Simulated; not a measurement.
# A Si vacancy in beta-Si3N4, 41 atoms, charge −4

How high is the barrier for this jump? The start is relaxed, a band joins it to the far end, and PBEsol and HSE06 are the levels used.

Program: an electronic-structure code, PAW, plane waves. These are calculated values, not measurements.

### 1 The starting cell

41 atoms (17 Si, 24 N); a = 7.625 Å, b = 7.625 Å, c = 8.731 Å, α = 90.00°, β = 90.00°, γ = 120.00°. All atoms were shaken off their sites by about 0.02 Å along each axis; atoms next to an added one may be pushed further to make room. Defect site 1: (0.232, 0.406, 0.417).

Plan of the steps: (2) PBEsol relaxation at the single k point (¼, ¼, ¼), on 1 × NVIDIA H100 80GB HBM3 with 4 threads of AMD EPYC 7R13; (3) HSE06 single point at the single k point (¼, ¼, ¼), on 1 × NVIDIA H100 80GB HBM3 with 4 threads of AMD EPYC 7R13; (4) PBEsol band at the single k point (¼, ¼, ¼), on 1 × NVIDIA H100 80GB HBM3 with 4 threads of AMD EPYC 7R13; (5) HSE06 single point at the single k point (¼, ¼, ¼), on 1 × NVIDIA H100 80GB HBM3 with 4 threads of AMD EPYC 7R13.

### 2 PBEsol relaxation in the fixed cell

Contents of in.yaml:

```yaml
crystal:
  lattice:
    - [7.624715, 0.000000, 0.000000]
    - [-3.812357, 6.603197, 0.000000]
    - [0.000000, 0.000000, 8.731299]
  atoms:
    - { symbol: Si, position: [0.176797, 0.766602, 0.084309] }
    - { symbol: Si, position: [0.173664, 0.767873, 0.417727] }
    - { symbol: Si, position: [0.173820, 0.766528, 0.749968] }
    - { symbol: Si, position: [0.232429, 0.404703, 0.081016] }
    - { symbol: Si, position: [0.231509, 0.409183, 0.752413] }
    - { symbol: Si, position: [0.597219, 0.825429, 0.083614] }
    - { symbol: Si, position: [0.595250, 0.825859, 0.420759] }
    - { symbol: Si, position: [0.597039, 0.828251, 0.749550] }
    - { symbol: Si, position: [0.827490, 0.233230, 0.251473] }
    - { symbol: Si, position: [0.826604, 0.234017, 0.587284] }
    - { symbol: Si, position: [0.819008, 0.229881, 0.914646] }
    - { symbol: Si, position: [0.772568, 0.593889, 0.249493] }
    - { symbol: Si, position: [0.770273, 0.598907, 0.586542] }
    - { symbol: Si, position: [0.767042, 0.591425, 0.917386] }
    - { symbol: Si, position: [0.404709, 0.171490, 0.252508] }
    - { symbol: Si, position: [0.408157, 0.178880, 0.585157] }
    - { symbol: Si, position: [0.410112, 0.172758, 0.916452] }
    - { symbol: N, position: [0.333451, 0.665961, 0.080833] }
    - { symbol: N, position: [0.335891, 0.662002, 0.417057] }
    - { symbol: N, position: [0.332929, 0.669966, 0.750538] }
    - { symbol: N, position: [0.664947, 0.330483, 0.247669] }
    - { symbol: N, position: [0.671666, 0.334852, 0.586134] }
    - { symbol: N, position: [0.665453, 0.332699, 0.916338] }
    - { symbol: N, position: [0.329231, 0.025042, 0.084755] }
    - { symbol: N, position: [0.329166, 0.033585, 0.422218] }
    - { symbol: N, position: [0.333689, 0.036562, 0.749610] }
    - { symbol: N, position: [0.971391, 0.302232, 0.083234] }
    - { symbol: N, position: [0.972602, 0.302343, 0.417864] }
    - { symbol: N, position: [0.976412, 0.302567, 0.752884] }
    - { symbol: N, position: [0.695708, 0.669035, 0.082425] }
    - { symbol: N, position: [0.696242, 0.668486, 0.415117] }
    - { symbol: N, position: [0.697874, 0.667861, 0.749899] }
    - { symbol: N, position: [0.668547, 0.970001, 0.250907] }
    - { symbol: N, position: [0.666975, 0.967414, 0.589093] }
    - { symbol: N, position: [0.677408, 0.973881, 0.912835] }
    - { symbol: N, position: [0.030075, 0.696130, 0.244230] }
    - { symbol: N, position: [0.034004, 0.699649, 0.581972] }
    - { symbol: N, position: [0.031706, 0.699705, 0.915955] }
    - { symbol: N, position: [0.299407, 0.328283, 0.254541] }
    - { symbol: N, position: [0.297103, 0.330951, 0.582044] }
    - { symbol: N, position: [0.298842, 0.326548, 0.912047] }
  symmetry: { detect: false }
kpoints:
  mp_grid: { grid: [1, 1, 1], shift: [0.25, 0.25, 0.25] }
hamiltonian:
  xc: pbesol
total_charge: -4
scf:
  occupations: { method: fermi_dirac, width: 0.01 }
relax:
  f_tol: 0.03
  max_steps: 80
  escape_saddle: false
  adjacent_minimum: "off"
output:
  forces: true
  eigenvalues: true
  populations: true
  charged_corrections: { epsilon: 8 }
```

Launch:

```console
$ dft run in.yaml --threads 4 --pin off --max-ram 42750MiB --runs-dir r --events-out ev --progress --plain --backend cuda --devices 0, --max-vram 37GiB
```

What it wrote:

```text
Pseudopotentials: kind: paw
Functional definition: PBEsol
  exchange = pbesol_x
  correlation = pbesol_c
Crystal: 41 atoms, lattice volume = 439.599 Å³
Basis set: ecut = 420 eV, 8663 PW (Γ), exchange–correlation on 108×108×120 points (8 copies of the dense FFT grid, shifted against one another)
Bands: 137, of which v1, the nominal top of the filled ones, is band 96 counted from 1 (95 counted from 0)
Symmetry: 1 space group operations
k-points: 1
Non-local potential: Si, projectors of the file, l = 0: 2, l = 1: 2, l = 2: 2
Non-local potential: N, projectors of the file, l = 0: 2, l = 1: 2, l = 2: 1
PAW form: soft (Blöchl's): semilocal exchange-correlation on the pseudo side does not see the compensation charge
PAW frozen core: Si, regenerated for the run's functional, and the local potential with it (the file was generated under x = pbe(κ = 0.804, μ = 0.2195149727645171), c = pbe(β = 0.06672455060314922))
PAW frozen core: N, regenerated for the run's functional, and the local potential with it (the file was generated under x = pbe(κ = 0.804, μ = 0.2195149727645171), c = pbe(β = 0.06672455060314922))
PAW one-centre angular grid: Si, 110 points (default); XC on 64 Gauss nodes
PAW one-centre angular grid: N, 110 points (default); XC on 64 Gauss nodes
Initial density: superposition of atomic densities (neutral atoms scaled as one to the charged cell's electrons: chi_scale 0, normalization atom), corrected by the library's trained network
Initial wavefunctions: pseudopotential atomic-orbital guess
Functional: x = pbesol(κ = 0.804, μ = 0.12345679012345678), c = pbesol(β = 0.046)
SCF iter   1: F=—  HF=-19657.066911 eV  |F-HF|=—  |Δ(HF+E_count)|=         —  Δρ=4.32e-2  dr2=1.48e1  ethr=1.77e-3  ⟨swp⟩=6.0  Hψ=638  notcnv=0  defer=17
preconditioner: auto → Resta (q_TF=auto, 2.376 Å⁻¹)  ε∞=4.2  [insulator: Δε(μ)=4.224 eV  Ē_g=13.679 eV  σ=0.010 eV  W_gap=1.00  n_scr=96 (ndim 8)  ℏωp=24.5 eV  f_vac=0.036  D(μ)=0.00/eV (n_scr^D=0)  ε∞_Penn≈4.2]
SCF iter   2: F=—  HF=-19653.428591 eV  |F-HF|=—  |Δ(HF+E_count)|=    3.64e0  Δρ=1.61e-2  dr2=1.46e0  ethr=1.77e-3  ⟨swp⟩=3.0  Hψ=257  notcnv=0  defer=34
SCF iter   3: F=—  HF=-19653.026180 eV  |F-HF|=—  |Δ(HF+E_count)|=   4.02e-1  Δρ=6.18e-3  dr2=4.90e-1  ethr=7.63e-4  ⟨swp⟩=2.0  Hψ=241  notcnv=0  defer=34
SCF iter   4: F=—  HF=-19652.879624 eV  |F-HF|=—  |Δ(HF+E_count)|=   1.47e-1  Δρ=3.62e-3  dr2=6.38e-2  ethr=2.55e-4  ⟨swp⟩=4.0  Hψ=190  notcnv=0  defer=34
SCF iter   5: F=—  HF=-19652.868436 eV  |F-HF|=—  |Δ(HF+E_count)|=   1.12e-2  Δρ=1.05e-3  dr2=4.92e-3  ethr=3.32e-5  ⟨swp⟩=2.0  Hψ=241  notcnv=0  defer=34
SCF iter   6: F=—  HF=-19652.870316 eV  |F-HF|=—  |Δ(HF+E_count)|=   1.88e-3  Δρ=2.86e-4  dr2=5.47e-4  ethr=2.56e-6  ⟨swp⟩=2.0  Hψ=184  notcnv=0  defer=34
SCF iter   7: F=—  HF=-19652.870722 eV  |F-HF|=—  |Δ(HF+E_count)|=   4.06e-4  Δρ=2.66e-4  dr2=3.62e-4  ethr=2.85e-7  ⟨swp⟩=2.0  Hψ=179  notcnv=0  defer=34
SCF iter   8: F=-19652.870735 eV  HF=-19652.870724 eV  |F-HF|=1.08e-5  |Δ(HF+E_count)|=   2.00e-6  Δρ=5.93e-5  dr2=2.22e-5  ethr=1.17e-8  ⟨swp⟩=18.0  Hψ=979  notcnv=0
SCF 1 converged in 8 iterations: F = -19652.870735 eV  dr2 = 2.22e-5
relax step   1: F+E_penalty+E_count = -19652.87073504 eV  Δ(F+E_penalty+E_count) = +0.000e0 eV  max|allowed force component| = 5.591e0 eV/Å  Δτ_max = 0.0000 Å  (8 SCF iters, dr2 threshold 2.25e-5 eV, accepted)
Initial density: handed on by an earlier stage of this run
Initial wavefunctions: those handed on with the density
iter 1 solved again at ethr=2.31e-4 eV; its pass at ethr=3.10e-3 eV (dr2=4.43e-1 eV) is discarded
SCF iter   1: F=—  HF=-19655.835890 eV  |F-HF|=—  |Δ(HF+E_count)|=         —  Δρ=1.09e-2  dr2=4.54e-1  ethr=2.31e-4  ⟨swp⟩=1.0  Hψ=439  notcnv=0  defer=34
preconditioner: auto → Resta (q_TF=auto, 2.376 Å⁻¹)  ε∞=4.1  [insulator: Δε(μ)=3.222 eV  Ē_g=13.892 eV  σ=0.010 eV  W_gap=1.00  n_scr=96 (ndim 8)  ℏωp=24.5 eV  f_vac=0.028  D(μ)=0.00/eV (n_scr^D=0)  ε∞_Penn≈4.1]
SCF iter   2: F=—  HF=-19655.715567 eV  |F-HF|=—  |Δ(HF+E_count)|=   1.20e-1  Δρ=4.08e-3  dr2=9.98e-2  ethr=2.31e-4  ⟨swp⟩=2.0  Hψ=186  notcnv=0  defer=34
SCF iter   3: F=—  HF=-19655.692937 eV  |F-HF|=—  |Δ(HF+E_count)|=   2.26e-2  Δρ=2.06e-3  dr2=2.05e-2  ethr=5.20e-5  ⟨swp⟩=3.0  Hψ=137  notcnv=0  defer=34
SCF iter   4: F=—  HF=-19655.687151 eV  |F-HF|=—  |Δ(HF+E_count)|=   5.79e-3  Δρ=3.97e-4  dr2=9.53e-4  ethr=1.07e-5  ⟨swp⟩=3.0  Hψ=246  notcnv=0  defer=34
SCF iter   5: F=—  HF=-19655.687150 eV  |F-HF|=—  |Δ(HF+E_count)|=   1.12e-6  Δρ=2.44e-4  dr2=2.75e-4  ethr=4.97e-7  ⟨swp⟩=2.0  Hψ=191  notcnv=0  defer=34
SCF iter   6: F=-19655.687113 eV  HF=-19655.687109 eV  |F-HF|=3.85e-6  |Δ(HF+E_count)|=   4.03e-5  Δρ=6.08e-5  dr2=1.80e-5  ethr=5.21e-8  ⟨swp⟩=16.0  Hψ=933  notcnv=0
SCF 2 converged in 6 iterations: F = -19655.687113 eV  dr2 = 1.80e-5
relax step   2: F+E_penalty+E_count = -19655.68711305 eV  Δ(F+E_penalty+E_count) = -2.816e0 eV  max|allowed force component| = 3.128e0 eV/Å  Δτ_max = 0.0810 Å  (6 SCF iters, dr2 threshold 1.00e-4 eV, accepted)
iter 1 solved again at ethr=6.37e-4 eV; its pass at ethr=3.10e-3 eV (dr2=1.22e0 eV) is discarded
preconditioner: auto → Resta (q_TF=auto, 2.376 Å⁻¹)  ε∞=4.1  [insulator: Δε(μ)=4.126 eV  Ē_g=14.020 eV  σ=0.010 eV  W_gap=1.00  n_scr=96 (ndim 8)  ℏωp=24.5 eV  f_vac=0.028  D(μ)=0.00/eV (n_scr^D=0)  ε∞_Penn≈4.1]
[... from here the SCF cycle lines were not kept, up to the last twenty ...]
relax step   3: F+E_penalty+E_count = -19656.68242003 eV  Δ(F+E_penalty+E_count) = -9.953e-1 eV  max|allowed force component| = 1.184e0 eV/Å  Δτ_max = 0.1945 Å  (6 SCF iters, dr2 threshold 1.00e-4 eV, accepted)
[... 4 lines left out ...]
relax step   4: F+E_penalty+E_count = -19656.79229130 eV  Δ(F+E_penalty+E_count) = -1.099e-1 eV  max|allowed force component| = 8.748e-1 eV/Å  Δτ_max = 0.1266 Å  (5 SCF iters, dr2 threshold 1.00e-4 eV, accepted)
[... 7 lines left out ...]
relax step   5: F+E_penalty+E_count = -19656.87916535 eV  Δ(F+E_penalty+E_count) = -8.687e-2 eV  max|allowed force component| = 8.840e-2 eV/Å  Δτ_max = 0.0783 Å  (5 SCF iters, dr2 threshold 1.00e-4 eV, accepted)
SCF iter   1: F=—  HF=-19656.883261 eV  |F-HF|=—  |Δ(HF+E_count)|=         —  Δρ=1.09e-3  dr2=4.30e-3  ethr=2.07e-5  ⟨swp⟩=3.0  Hψ=281  notcnv=0  defer=34
preconditioner: auto → Resta (q_TF=auto, 2.376 Å⁻¹)  ε∞=4.1  [insulator: Δε(μ)=4.028 eV  Ē_g=13.966 eV  σ=0.010 eV  W_gap=1.00  n_scr=96 (ndim 8)  ℏωp=24.5 eV  f_vac=0.030  D(μ)=0.00/eV (n_scr^D=0)  ε∞_Penn≈4.1]
SCF iter   2: F=—  HF=-19656.882159 eV  |F-HF|=—  |Δ(HF+E_count)|=   1.10e-3  Δρ=5.81e-4  dr2=1.20e-3  ethr=2.24e-6  ⟨swp⟩=2.0  Hψ=162  notcnv=0  defer=34
SCF iter   3: F=—  HF=-19656.881225 eV  |F-HF|=—  |Δ(HF+E_count)|=   9.34e-4  Δρ=1.24e-4  dr2=6.41e-5  ethr=6.23e-7  ⟨swp⟩=2.0  Hψ=179  notcnv=0  defer=34
SCF iter   4: F=—  HF=-19656.881456 eV  |F-HF|=—  |Δ(HF+E_count)|=   2.30e-4  Δρ=4.11e-5  dr2=5.80e-6  ethr=3.34e-8  ⟨swp⟩=2.0  Hψ=185  notcnv=0  defer=34
SCF iter   5: F=—  HF=-19656.881456 eV  |F-HF|=—  |Δ(HF+E_count)|=   7.76e-7  Δρ=1.15e-5  dr2=6.79e-7  ethr=3.02e-9  ⟨swp⟩=2.0  Hψ=179  notcnv=0  defer=34
SCF iter   6: F=—  HF=-19656.881456 eV  |F-HF|=—  |Δ(HF+E_count)|=   1.27e-7  Δρ=5.46e-6  dr2=1.34e-7  ethr=5.21e-11  ⟨swp⟩=14.0  Hψ=751  notcnv=0
SCF iter   7: F=-19656.881456 eV  HF=-19656.881456 eV  |F-HF|=8.95e-9  |Δ(HF+E_count)|=   2.79e-8  Δρ=1.16e-6  dr2=8.48e-9  ethr=5.21e-11  ⟨swp⟩=4.0  Hψ=409  notcnv=0
SCF 6 converged in 7 iterations: F = -19656.881456 eV  dr2 = 8.48e-9
relax step   6: F+E_penalty+E_count = -19656.88145645 eV  Δ(F+E_penalty+E_count) = -2.291e-3 eV  max|allowed force component| = 2.524e-2 eV/Å  Δτ_max = 0.0179 Å  (7 SCF iters, accepted)
SCF converged after 7 iterations
Free energy (F): -19656.881456 eV
Harris-Foulkes:  -19656.881456 eV  (|F-HF|=8.95e-9)
Internal energy: -19656.881456 eV  (E = F + TS)
E sigma→0 (E₀):  -19656.881456 eV
Fermi energy:    10.223407 eV
--- Per-component energies (eV) ---
  E_band       = 106.045552
  E_kinetic    = 4054.914600
  E_local      = -6618.625923  (includes V_loc(G=0)·N_el)
  E_nonlocal   = 1530.590379
  E_hartree    = 2195.096009
  E_xc         = -2438.577365
  E_vxc        = -2725.863386  (∫ρ·V_xc dr)
  E_paw        = -11442.060994  (= ΣΔE_a)
  E_vpaw       = -525.163110  (= ΣTr[D̂ρ^β])
  E_aug_tail   = 0.002437  (compensation charges beyond the density's cutoff)
  E_ewald      = -6939.431503
  E_core_change = 1.210903  (= ΣΔE_core)
  E_smearing   = -0.000000  (= −TS)
  E_closure    = 0.000000  (closes the sum)
  E_deformation_potential = -62.858841  (in the stress; not in F)
  Σ components = -19656.881456   (vs F -19656.881456, Δ=0.00e0)
--- Forces (eV/Å), atoms counted from 1 ---
  atom   1  Si    -0.00234748    -0.00998845     0.00094466
  atom   2  Si    -0.01061191    -0.00356284    -0.00072581
  atom   3  Si    -0.00224541    -0.01078151    -0.00104588
  atom   4  Si    -0.00783414     0.00955566    -0.01396568
  atom   5  Si    -0.00824144     0.01077019     0.01449305
  atom   6  Si    -0.00043452     0.00079623    -0.01548825
  atom   7  Si     0.01464090    -0.00634090     0.00170292
  atom   8  Si    -0.00241830    -0.00037147     0.01632649
  atom   9  Si    -0.02400241     0.00856685    -0.00655048
  atom  10  Si    -0.02438210     0.00849161     0.00564819
  atom  11  Si    -0.00742505     0.00256785     0.00047141
  atom  12  Si     0.00011048     0.00603021     0.00218365
  atom  13  Si    -0.00231011     0.00559544    -0.00084840
  atom  14  Si     0.00702899     0.00250316     0.00085633
  atom  15  Si     0.01384771    -0.00052551    -0.00637180
  atom  16  Si     0.01340545     0.00184906     0.00537506
  atom  17  Si    -0.00551192     0.01394370    -0.00064869
  atom  18  N     -0.00234653     0.00059682    -0.00338144
  atom  19  N     -0.00669686     0.01135427     0.00254412
  atom  20  N     -0.00203830     0.00045200     0.00025279
  atom  21  N     -0.00875815     0.00898649     0.00026911
  atom  22  N     -0.00777134     0.00785263     0.00074755
  atom  23  N      0.00400305     0.00653959    -0.00021506
  atom  24  N      0.00105353    -0.00165556     0.00524425
  atom  25  N     -0.00410054    -0.01740272    -0.00009677
  atom  26  N     -0.00012368    -0.00167080    -0.00467188
  atom  27  N      0.00991965    -0.01023596     0.00310471
  atom  28  N      0.02523585    -0.00490385    -0.00042736
  atom  29  N      0.00871921    -0.00972367    -0.00434140
  atom  30  N      0.00065594     0.00195484    -0.00488542
  atom  31  N     -0.00019531     0.00124165     0.00176619
  atom  32  N      0.00119630     0.00204041     0.00264510
  atom  33  N     -0.00573595    -0.00666095     0.00026083
  atom  34  N     -0.00497510    -0.00657113    -0.00268600
  atom  35  N      0.00566669    -0.00770693    -0.00020424
  atom  36  N      0.00141439    -0.00535502    -0.00172610
  atom  37  N      0.00299567    -0.00330869     0.00303682
  atom  38  N      0.00508276     0.00453768    -0.00054956
  atom  39  N      0.01333304    -0.00456471     0.00817098
  atom  40  N      0.01284667    -0.00242541    -0.00805765
  atom  41  N     -0.00063271    -0.00240824     0.00084463
  max |Σ_I F_I| component: 6.21e-5 eV/Å
--- Charged-cell corrections in eV (Makov–Payne, q = -4.000 e, ε = 8.000) ---
  F (periodic)     = -19656.881456  (uncorrected; the corrections below are reported, never added to it)
  E_corr1          = +5.336599  (monopole, q²α_M/2εL)
  F Makov-Payne    = -19651.544857  (F + E_corr1; no measured alignment; for a localised charge, not one spread in a band: unchecked)
--- Band table (eV) ---
  k-point 0: bands = ["-10.3298", "-9.8677", "-9.5976", "-9.4962", "-9.0968", "-8.7148", "-8.6417", "-8.5182", "-8.2241", "-8.1428", "-7.9774", "-7.7129", "-7.5511", "-7.4958", "-7.3968", "-7.2206", "-7.1488", "-7.0634", "-6.9861", "-6.8909", "-6.0122", "-5.8217", "-5.6986", "-5.4459", "-2.1992", "-1.6573", "-1.5981", "-1.3944", "-1.2032", "-0.9334", "-0.7063", "-0.6040", "-0.5267", "-0.3146", "-0.1466", "0.4036", "0.5177", "0.7160", "0.8230", "0.8966", "1.1257", "1.2810", "1.4016", "1.5754", "1.6384", "1.7452", "1.9829", "2.0328", "2.2161", "2.3654", "2.4550", "2.5252", "2.6501", "2.7015", "2.7665", "2.9310", "2.9557", "3.0104", "3.1689", "3.2485", "3.3740", "3.6033", "3.6651", "3.7685", "3.8274", "4.1033", "4.1855", "4.2483", "4.4131", "4.4471", "4.5654", "4.6574", "4.9137", "5.0075", "5.0826", "5.3352", "5.4801", "5.5596", "5.6712", "5.7603", "5.8772", "5.9747", "6.0567", "6.1903", "6.2764", "6.4514", "6.5436", "6.6458", "6.9102", "7.2282", "7.2944", "7.4130", "7.6135", "7.9072", "7.9680", "8.2046", "12.2422", "12.3176", "12.4431", "12.5605", "12.6892", "12.7643", "12.9527", "13.1754", "13.2463", "13.3268", "13.4716", "13.5376", "13.5998", "13.7287", "13.7746", "13.9329", "14.0627", "14.2133", "14.3325", "14.5039", "14.5840", "14.6469", "14.7425", "14.7839", "14.9115", "15.0163", "15.1911", "15.3657", "15.4001", "15.5410", "15.6396", "15.7400", "15.8184", "16.0593", "16.1049", "16.2548", "16.3104", "16.3546", "16.5362", "16.5778", "16.7758"]
--- Relaxed structure (6 steps of the walk, 6 accepted, 0 SCFs on fresh bases) ---
  F+E_penalty+E_count = -19656.88145645 eV   max|allowed force component| = 2.524e-2 eV/Å
  atoms:
    - { symbol: Si, position: [0.1741703019819602, 0.764622008536174, 0.0854179274192322] }
    - { symbol: Si, position: [0.18083954516725875, 0.7688536640829713, 0.41710579390051916] }
[... 1 atom left out ...]
    - { symbol: Si, position: [0.2324591080496644, 0.40179187860561877, 0.08996374690030802] }
    - { symbol: Si, position: [0.23245699961684516, 0.40178062087137695, 0.7442877775112159] }
[... 1 atom left out ...]
    - { symbol: Si, position: [0.5850154402103716, 0.8211071100255056, 0.4170226089280397] }
[... 1 atom left out ...]
    - { symbol: Si, position: [0.8322171119080679, 0.23200213172191522, 0.25775488284650433] }
[... 9 atoms left out ...]
    - { symbol: N, position: [0.33959666362124175, 0.6861428174727958, 0.4166496173770292] }
[... 8 atoms left out ...]
    - { symbol: N, position: [0.9610792643345836, 0.2922661446789757, 0.4171280840155713] }
[... 10 atoms left out ...]
    - { symbol: N, position: [0.3233837133822495, 0.34157351847876927, 0.23479161017594405] }
    - { symbol: N, position: [0.3232253919101247, 0.34137682952474735, 0.5994976920736724] }
[... 1 atom left out; the next input holds them all, rounded ...]
--- Löwdin populations: 41 sites ---
  site symbol       q [e]
     0     Si      2.6461
     1     Si      2.6872
     2     Si      2.6465
     3     Si      2.6568
     4     Si      2.6573
     5     Si      2.6336
     6     Si      2.6614
     7     Si      2.6338
     8     Si      2.6752
     9     Si      2.6757
    10     Si      2.6498
    11     Si      2.6394
    12     Si      2.6394
    13     Si      2.6416
    14     Si      2.6656
    15     Si      2.6655
    16     Si      2.6398
    17      N      5.9913
    18      N      6.0111
    19      N      5.9915
    20      N      6.0067
    21      N      6.0067
    22      N      5.9903
    23      N      5.9932
    24      N      5.9961
    25      N      5.9936
    26      N      5.9968
    27      N      5.9950
    28      N      5.9964
    29      N      5.9830
    30      N      5.9733
    31      N      5.9832
    32      N      6.0000
    33      N      6.0000
    34      N      5.9906
    35      N      5.9834
    36      N      5.9833
    37      N      5.9886
    38      N      6.0190
    39      N      6.0205
    40      N      6.0120
  spilling = 0.015520 (of n_electrons = 192.000000)
```

Wall time 3.5 s (1 × NVIDIA H100 80GB HBM3 with 4 threads of AMD EPYC 7R13, shared host); peak host memory 1.3 GiB.

Recorded steps of the relaxation:

| accepted step | energy change (eV) | largest force component (eV/Å) | SCF cycles |
| --- | --- | --- | --- |
| 1 | 0.000 | 5.591 | 8 |
| 2 | -2.816 | 3.128 | 6 |
| 3 | -3.812 | 1.184 | 6 |
| 4 | -3.922 | 0.875 | 5 |
| 5 | -4.008 | 0.088 | 5 |
| 6 | -4.011 | 0.025 | 7 |

Largest shifts, less the median shift:

| atom | shift (Å) | dx | dy | dz |
| --- | --- | --- | --- | --- |
| N39 | 0.240 | 0.140 | 0.093 | -0.172 |
| N40 | 0.238 | 0.167 | 0.074 | 0.153 |
| N19 | 0.174 | -0.056 | 0.165 | -0.003 |
| Si10 | 0.111 | 0.058 | -0.008 | -0.094 |
| Si5 | 0.093 | 0.043 | -0.044 | -0.070 |
| N26 | 0.093 | 0.053 | -0.073 | 0.023 |
| Si4 | 0.082 | 0.019 | -0.014 | 0.079 |
| Si15 | 0.081 | -0.037 | 0.069 | -0.019 |

Distances from the vacant site:

| atom | before (Å) | after (Å) | own shift (Å) |
| --- | --- | --- | --- |
| N28 | 1.727 | 1.799 | 0.083 |
| N19 | 1.698 | 1.864 | 0.172 |
| N39 | 1.710 | 1.895 | 0.234 |
| N40 | 1.715 | 1.902 | 0.231 |
| Si4 | 2.931 | 2.853 | 0.081 |
| Si5 | 2.932 | 2.861 | 0.093 |
| Si7 | 3.006 | 2.954 | 0.075 |
| Si2 | 3.005 | 2.980 | 0.052 |

At the single k point (¼, ¼, ¼) the filled levels end at 8.205 eV and the empty ones begin at 12.242 eV, a spacing of 4.04 eV. This point lies off Γ, so the spacing can exceed the gap by much.

[end of part 1 of 4]
